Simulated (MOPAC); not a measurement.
# CH7BN2 (SMILES CB(N)N): PM6-DH2, part 2 of 2

MOPAC 23.2.5. The steps go on from the part before.

### Step 3. The doublet cation: a structure relaxation at PM6-DH2

Input file run.mop:

```
PM6-DH2 DOUBLET GNORM=0.05 CYCLES=300 CHARGE=1 UHF DISP THREADS=1 AUX(PRECISION=6)


C     -0.706403 1     1.173555 1    -0.166450 1
B      0.102535 1    -0.185227 1     0.028103 1
N      0.229327 1    -0.754032 1     1.343022 1
N      0.709656 1    -0.819783 1    -1.111206 1
H     -1.080967 1     1.261193 1    -1.184879 1
H     -1.552141 1     1.226812 1     0.516365 1
H     -0.036481 1     2.009298 1     0.038861 1
H      0.577809 1    -1.675456 1     1.478919 1
H     -0.364135 1    -0.427332 1     2.071717 1
H      0.799301 1    -0.307095 1    -1.959414 1
H      1.370335 1    -1.555449 1    -1.004503 1
```

Command:

```
$ mopac run.mop
```

run.out:

```text
MOPAC v23.2.5
PM6-DH2 CALCULATION RESULTS

 *  PM6-DH2    - CORRECT DISPERSION AND HYDROGEN BOND TERMS USING PM6-DH2
 *  DOUBLET    - SPIN STATE DEFINED AS A DOUBLET
 *  UHF        - UNRESTRICTED HARTREE-FOCK CALCULATION
 *
 *
 *
 *                 CHARGE ON SYSTEM = +1
 *
 *
 *
 *  THREADS=1  - MULTI-THREADING NOT USED
 *  CYCLES=    - DO A MAXIMUM OF 300 STEPS
 *  GNORM      - EXIT WHEN GRADIENT NORM DROPS BELOW 0.050
 *  AUX        - OUTPUT AUXILIARY INFORMATION
 *  DISP       - PRINT DISPERSION AND HYDROGEN BOND ENERGIES
PM6-DH2 DOUBLET GNORM=0.05 CYCLES=300 CHARGE=1 UHF DISP THREADS=1 AUX(PRECISION=6)

   ATOM   CHEMICAL          X               Y               Z
  NUMBER   SYMBOL      (ANGSTROMS)     (ANGSTROMS)     (ANGSTROMS)

     1       C         -0.70640300  *   1.17355500  *  -0.16645000  *
     2       B          0.10253500  *  -0.18522700  *   0.02810300  *
     3       N          0.22932700  *  -0.75403200  *   1.34302200  *
     4       N          0.70965600  *  -0.81978300  *  -1.11120600  *
     5       H         -1.08096700  *   1.26119300  *  -1.18487900  *
     6       H         -1.55214100  *   1.22681200  *   0.51636500  *
     7       H         -0.03648100  *   2.00929800  *   0.03886100  *
     8       H          0.57780900  *  -1.67545600  *   1.47891900  *
     9       H         -0.36413500  *  -0.42733200  *   2.07171700  *
    10       H          0.79930100  *  -0.30709500  *  -1.95941400  *
    11       H          1.37033500  *  -1.55544900  *  -1.00450300  *

          CARTESIAN COORDINATES

    NO.       ATOM           X           Y           Z

     1         C         -0.7064      1.1736     -0.1665
     2         B          0.1025     -0.1852      0.0281
     3         N          0.2293     -0.7540      1.3430
     4         N          0.7097     -0.8198     -1.1112
     5         H         -1.0810      1.2612     -1.1849
     6         H         -1.5521      1.2268      0.5164
     7         H         -0.0365      2.0093      0.0389
     8         H          0.5778     -1.6755      1.4789
     9         H         -0.3641     -0.4273      2.0717
    10         H          0.7993     -0.3071     -1.9594
    11         H          1.3703     -1.5554     -1.0045

           Empirical Formula: C H7 N2 B  =    11 atoms

      MOLECULAR POINT GROUP   :   C1

 DOUBLET STATE CALCULATION

          UHF CALCULATION, NO. OF ALPHA ELECTRONS =   12
                           NO. OF BETA  ELECTRONS =   11

          Geometry optimization using EF

          DIAGONAL MATRIX USED AS START HESSIAN

 CYCLE:     1 TIME:   0.000 TIME LEFT:  2.00D  GRAD.:    63.933 HEAT:  147.6209
 CYCLE:     2 TIME:   0.008 TIME LEFT:  2.00D  GRAD.:    70.687 HEAT:  146.4056
 CYCLE:     3 TIME:   0.000 TIME LEFT:  2.00D  GRAD.:    77.363 HEAT:  145.3857
 CYCLE:     4 TIME:   0.008 TIME LEFT:  2.00D  GRAD.:    66.956 HEAT:  144.3012
 CYCLE:     5 TIME:   0.008 TIME LEFT:  2.00D  GRAD.:    34.317 HEAT:  143.2485
 CYCLE:     6 TIME:   0.000 TIME LEFT:  2.00D  GRAD.:    19.108 HEAT:  142.7982
 CYCLE:     7 TIME:   0.008 TIME LEFT:  2.00D  GRAD.:    12.563 HEAT:  142.6295
 CYCLE:     8 TIME:   0.000 TIME LEFT:  2.00D  GRAD.:    18.316 HEAT:  142.6137
 CYCLE:     9 TIME:   0.000 TIME LEFT:  2.00D  GRAD.:    11.523 HEAT:  142.5267
 CYCLE:    10 TIME:   0.008 TIME LEFT:  2.00D  GRAD.:     5.226 HEAT:  142.4944
 CYCLE:    11 TIME:   0.000 TIME LEFT:  2.00D  GRAD.:     5.313 HEAT:  142.4883
 CYCLE:    12 TIME:   0.000 TIME LEFT:  2.00D  GRAD.:     3.018 HEAT:  142.4743
 CYCLE:    13 TIME:   0.008 TIME LEFT:  2.00D  GRAD.:     2.200 HEAT:  142.4665
 CYCLE:    14 TIME:   0.000 TIME LEFT:  2.00D  GRAD.:     2.566 HEAT:  142.4566
 CYCLE:    15 TIME:   0.000 TIME LEFT:  2.00D  GRAD.:     1.519 HEAT:  142.4473
 CYCLE:    16 TIME:   0.008 TIME LEFT:  2.00D  GRAD.:     1.002 HEAT:  142.4426
 CYCLE:    17 TIME:   0.000 TIME LEFT:  2.00D  GRAD.:     1.703 HEAT:  142.4395
 CYCLE:    18 TIME:   0.000 TIME LEFT:  2.00D  GRAD.:     0.918 HEAT:  142.4384
 CYCLE:    19 TIME:   0.000 TIME LEFT:  2.00D  GRAD.:     0.915 HEAT:  142.4374
 CYCLE:    20 TIME:   0.008 TIME LEFT:  2.00D  GRAD.:     0.590 HEAT:  142.4357
 CYCLE:    21 TIME:   0.000 TIME LEFT:  2.00D  GRAD.:     0.509 HEAT:  142.4350
 CYCLE:    22 TIME:   0.000 TIME LEFT:  2.00D  GRAD.:     0.503 HEAT:  142.4348
 CYCLE:    23 TIME:   0.000 TIME LEFT:  2.00D  GRAD.:     0.397 HEAT:  142.4341
 CYCLE:    24 TIME:   0.008 TIME LEFT:  2.00D  GRAD.:     0.387 HEAT:  142.4330
 CYCLE:    25 TIME:   0.000 TIME LEFT:  2.00D  GRAD.:     0.364 HEAT:  142.4326
 CYCLE:    26 TIME:   0.000 TIME LEFT:  2.00D  GRAD.:     0.258 HEAT:  142.4323
 CYCLE:    27 TIME:   0.000 TIME LEFT:  2.00D  GRAD.:     0.148 HEAT:  142.4320
 CYCLE:    28 TIME:   0.008 TIME LEFT:  2.00D  GRAD.:     0.177 HEAT:  142.4318
 CYCLE:    29 TIME:   0.000 TIME LEFT:  2.00D  GRAD.:     0.132 HEAT:  142.4318
 CYCLE:    30 TIME:   0.000 TIME LEFT:  2.00D  GRAD.:     0.077 HEAT:  142.4317
 CYCLE:    31 TIME:   0.000 TIME LEFT:  2.00D  GRAD.:     0.054 HEAT:  142.4316
 CYCLE:    32 TIME:   0.008 TIME LEFT:  2.00D  GRAD.:     0.056 HEAT:  142.4316
 CYCLE:    33 TIME:   0.000 TIME LEFT:  2.00D  GRAD.:     0.074 HEAT:  142.4316
 CYCLE:    34 TIME:   0.000 TIME LEFT:  2.00D  GRAD.:     0.051 HEAT:  142.4315
 CYCLE:    35 TIME:   0.000 TIME LEFT:  2.00D  GRAD.:     0.041 HEAT:  142.4315

     GRADIENT =  0.04113 IS LESS THAN CUTOFF =  0.05000

 -------------------------------------------------------------------------------
 PM6-DH2 DOUBLET GNORM=0.05 CYCLES=300 CHARGE=1 UHF DISP THREADS=1 AUX(PRECISION=6)

     GEOMETRY OPTIMISED USING EIGENVECTOR FOLLOWING (EF).
     SCF FIELD WAS ACHIEVED

                              PM6-DH2 CALCULATION

          FINAL HEAT OF FORMATION =        142.43148 KCAL/MOL =     595.93332 KJ/MOL

          TOTAL ENERGY            =     -14437.79422 KCAL/MOL = ELECTRONIC ENERGY + CORE-CORE REPULSION
          ENERGY OF ATOMS         =      14580.73801 KCAL/MOL
                              SUM =        142.94380 KCAL/MOL
          DISPERSION ENERGY       =         -0.51231 KCAL/MOL
                              SUM =        142.43148 KCAL/MOL = FINAL HEAT OF FORMATION

          TOTAL ENERGY            =       -626.08201 EV
          ELECTRONIC ENERGY       =      -2120.13298 EV
          CORE-CORE REPULSION     =       1494.05096 EV
          COSMO AREA              =        105.81 SQUARE ANGSTROMS
          COSMO VOLUME            =         88.72 CUBIC ANGSTROMS

          GRADIENT NORM           =          0.04113          =       0.01240 PER ATOM
          IONIZATION POTENTIAL    =         15.529454 EV
          ALPHA SOMO LUMO (EV)    =        -16.996 -4.381
          BETA  SOMO LUMO (EV)    =        -15.529 -7.844
          NO. OF ALPHA ELECTRONS  =         12
          NO. OF BETA  ELECTRONS  =         11
          MOLECULAR WEIGHT        =         57.8897         POINT GROUP:  C1

          MOLECULAR DIMENSIONS (Angstroms)

            Atom       Atom       Distance
            H     8    H     5     4.38238
            H    11    H     6     3.80044
            H     5    H     7     1.51345

          SCF CALCULATIONS        =         40

          WALL-CLOCK TIME         =      0.102 SECONDS
          COMPUTATION TIME        =      0.063 SECONDS

   ATOM   CHEMICAL          X               Y               Z
  NUMBER   SYMBOL      (ANGSTROMS)     (ANGSTROMS)     (ANGSTROMS)

     1       C         -0.71016817  *   1.17240267  *  -0.15393496  *
     2       B          0.09907264  *  -0.15996421  *  -0.01818268  *
     3       N          0.17294186  *  -0.80269593  *   1.32667853  *
     4       N          0.77787459  *  -0.79167792  *  -1.08278578  *
     5       H         -1.12717206  *   1.29399775  *  -1.16233285  *
     6       H         -1.55544743  *   1.24758232  *   0.53760791  *
     7       H         -0.05987988  *   2.04016405  *   0.02651575  *
     8       H          0.64108667  *  -1.67017266  *   1.53807093  *
     9       H         -0.27923042  *  -0.36290522  *   2.11956595  *
    10       H          0.75404525  *  -0.38265408  *  -2.00905323  *
    11       H          1.32054217  *  -1.63615709  *  -1.02994870  *

                             CARTESIAN COORDINATES

   1    C       -0.710168165     1.172402674    -0.153934957
   2    B        0.099072643    -0.159964211    -0.018182676
   3    N        0.172941856    -0.802695925     1.326678528
   4    N        0.777874590    -0.791677921    -1.082785779
   5    H       -1.127172059     1.293997752    -1.162332851
   6    H       -1.555447435     1.247582321     0.537607912
   7    H       -0.059879876     2.040164055     0.026515749
   8    H        0.641086667    -1.670172659     1.538070934
   9    H       -0.279230418    -0.362905221     2.119565946
  10    H        0.754045247    -0.382654076    -2.009053228
  11    H        1.320542167    -1.636157088    -1.029948701

           Empirical Formula: C H7 N2 B  =    11 atoms

      MOLECULAR POINT GROUP   :   C1

          ALPHA EIGENVALUES
 -37.46543 -36.45926 -29.20237 -24.80415 -24.07974 -23.20289 -21.10687 -19.83825
 -17.98004 -17.66103 -17.04298 -16.99599  -4.38074  -3.82272  -2.82181  -1.43544
  -0.85306  -0.08835   0.47583   1.26955   1.64150   1.66605   2.79402

           BETA EIGENVALUES
 -36.04609 -35.19297 -29.19591 -24.43330 -23.57702 -22.97057 -20.62053 -18.34075
 -17.61638 -16.97524 -15.52945  -7.84363  -3.91377  -3.25218  -2.46133  -1.31834
  -0.61660   0.18575   0.73009   1.44007   1.63925   1.65551   2.78965

              NET ATOMIC CHARGES AND DIPOLE CONTRIBUTIONS

  ATOM NO.   TYPE          CHARGE      No. of ELECS.   s-Pop       p-Pop
    1          C          -0.595929        4.5959     1.09332     3.50261
    2          B           0.278440        2.7216     0.94459     1.77697
    3          N          -0.063793        5.0638     1.47926     3.58454
    4          N          -0.275583        5.2756     1.45111     3.82447
    5          H           0.195896        0.8041     0.80410
    6          H           0.186761        0.8132     0.81324
    7          H           0.198447        0.8016     0.80155
    8          H           0.257811        0.7422     0.74219
    9          H           0.276186        0.7238     0.72381
   10          H           0.281938        0.7181     0.71806
   11          H           0.259825        0.7402     0.74018
 DIPOLE           X         Y         Z       TOTAL
 POINT-CHG.     1.202    -2.321     1.452     2.989
 HYBRID         0.326    -0.576     0.208     0.694
 SUM            1.528    -2.896     1.660     3.671

          ATOMIC ORBITAL ELECTRON POPULATIONS

     Atom    s        px        py        pz
    1  C   1.09332   1.16812   1.11588   1.21861
    2  B   0.94459   0.55383   0.64802   0.57513
    3  N   1.47926   1.15680   1.18766   1.24008
    4  N   1.45111   1.34901   1.25742   1.21805
    5  H   0.80410
    6  H   0.81324
    7  H   0.80155
    8  H   0.74219
    9  H   0.72381
   10  H   0.71806
   11  H   0.74018

                    (SZ)    =    0.500000
                    (S**2)  =    0.811887

          ATOMIC ORBITAL SPIN POPULATIONS

    Atom   Total    s     px     py     pz
         Atomic
    1  C  0.0077  0.001  0.001  0.005  0.000
    2  B -0.2675 -0.025 -0.126 -0.068 -0.049
    3  N  0.9436  0.051  0.575  0.236  0.081
    4  N  0.4627  0.026  0.266  0.129  0.042
    5  H -0.0030 -0.003
    6  H -0.0024 -0.002
    7  H -0.0057 -0.006
    8  H -0.0440 -0.044
    9  H -0.0453 -0.045
   10  H -0.0241 -0.024
   11  H -0.0220 -0.022

 *                    *
 * JOB ENDED NORMALLY *
 *                    *

 TOTAL JOB TIME:             0.10 SECONDS

 == MOPAC DONE ==
```

It took 0.12 s on 1 thread of AMD EPYC 9R45 (Zen 5), shared host.

Step by step:

```tsv
step	energy from the first frame kept (eV)	largest force (eV/Å)
0	0.0000	1.3972
2	-0.0969	2.2139
4	-0.1896	0.8584
6	-0.2164	0.2947
8	-0.2209	0.3631
10	-0.2226	0.1061
12	-0.2235	0.0480
14	-0.2243	0.0322
16	-0.2247	0.0384
18	-0.2248	0.0192
20	-0.2249	0.0103
22	-0.2249	0.0103
24	-0.2250	0.0080
26	-0.2250	0.0029
28	-0.2250	0.0036
30	-0.2250	0.0013
32	-0.2250	0.0020
34	-0.2250	0.0012
```

After the run. Bond lengths: C1–B2 1.565 Å, B2–N3 1.492 Å, B2–N4 1.412 Å, C1–H5 1.098 Å, C1–H6 1.095 Å, C1–H7 1.099 Å, N3–H8 1.008 Å, N3–H9 1.013 Å, N4–H10 1.013 Å, N4–H11 1.005 Å. Some angles: C1–B2–N3 118.1°, C1–B2–N4 124.3°, N3–B2–N4 117.6°, B2–C1–H5 111.7°, B2–C1–H6 113.8°, B2–C1–H7 110.6°, B2–N3–H8 125.6°, B2–N3–H9 119.7°, B2–N4–H10 119.8°, B2–N4–H11 126.6°.

### Step 4. What came out

What follows sums up all 2 parts.

At PM6-DH2:

```
                                                               quantity           value
                                run 1, PM6-DH2: total energy at the end    -23.31621 Eh
                                          run 1, PM6-DH2: dipole moment          0.86 D
                                            run 1, PM6-DH2: HOMO energy        -9.02 eV
                                            run 1, PM6-DH2: LUMO energy         2.31 eV
                                          run 1, PM6-DH2: HOMO–LUMO gap        11.33 eV
                                      run 1, PM6-DH2: dispersion energy    -2.12 kJ/mol
                                      run 1, PM6-DH2: heat of formation  -50.9 kcal/mol
                                doublet cation: total energy at the end    -23.00809 Eh
                             doublet cation: HOMO energy (over α and β)       -15.53 eV
                             doublet cation: LUMO energy (over α and β)        -7.84 eV
                                      doublet cation: dispersion energy    -2.14 kJ/mol
                                      doublet cation: heat of formation  142.4 kcal/mol
                                                   doublet cation: ⟨S²⟩           0.812
adiabatic ionisation energy (to the doublet cation, no zero-point term)        8.384 eV
```

The adiabatic ionisation energy (to the doublet cation, no zero-point term) is 8.38 eV (809 kJ/mol). The optimisation (run 1, PM6-DH2) took 63 steps and changed the energy by -0.121 eV. Mulliken charges (run 1, PM6-DH2) run from -0.73 on N3 to +0.44 on B2. The optimisation (doublet cation) took 34 steps and changed the energy by -0.225 eV.
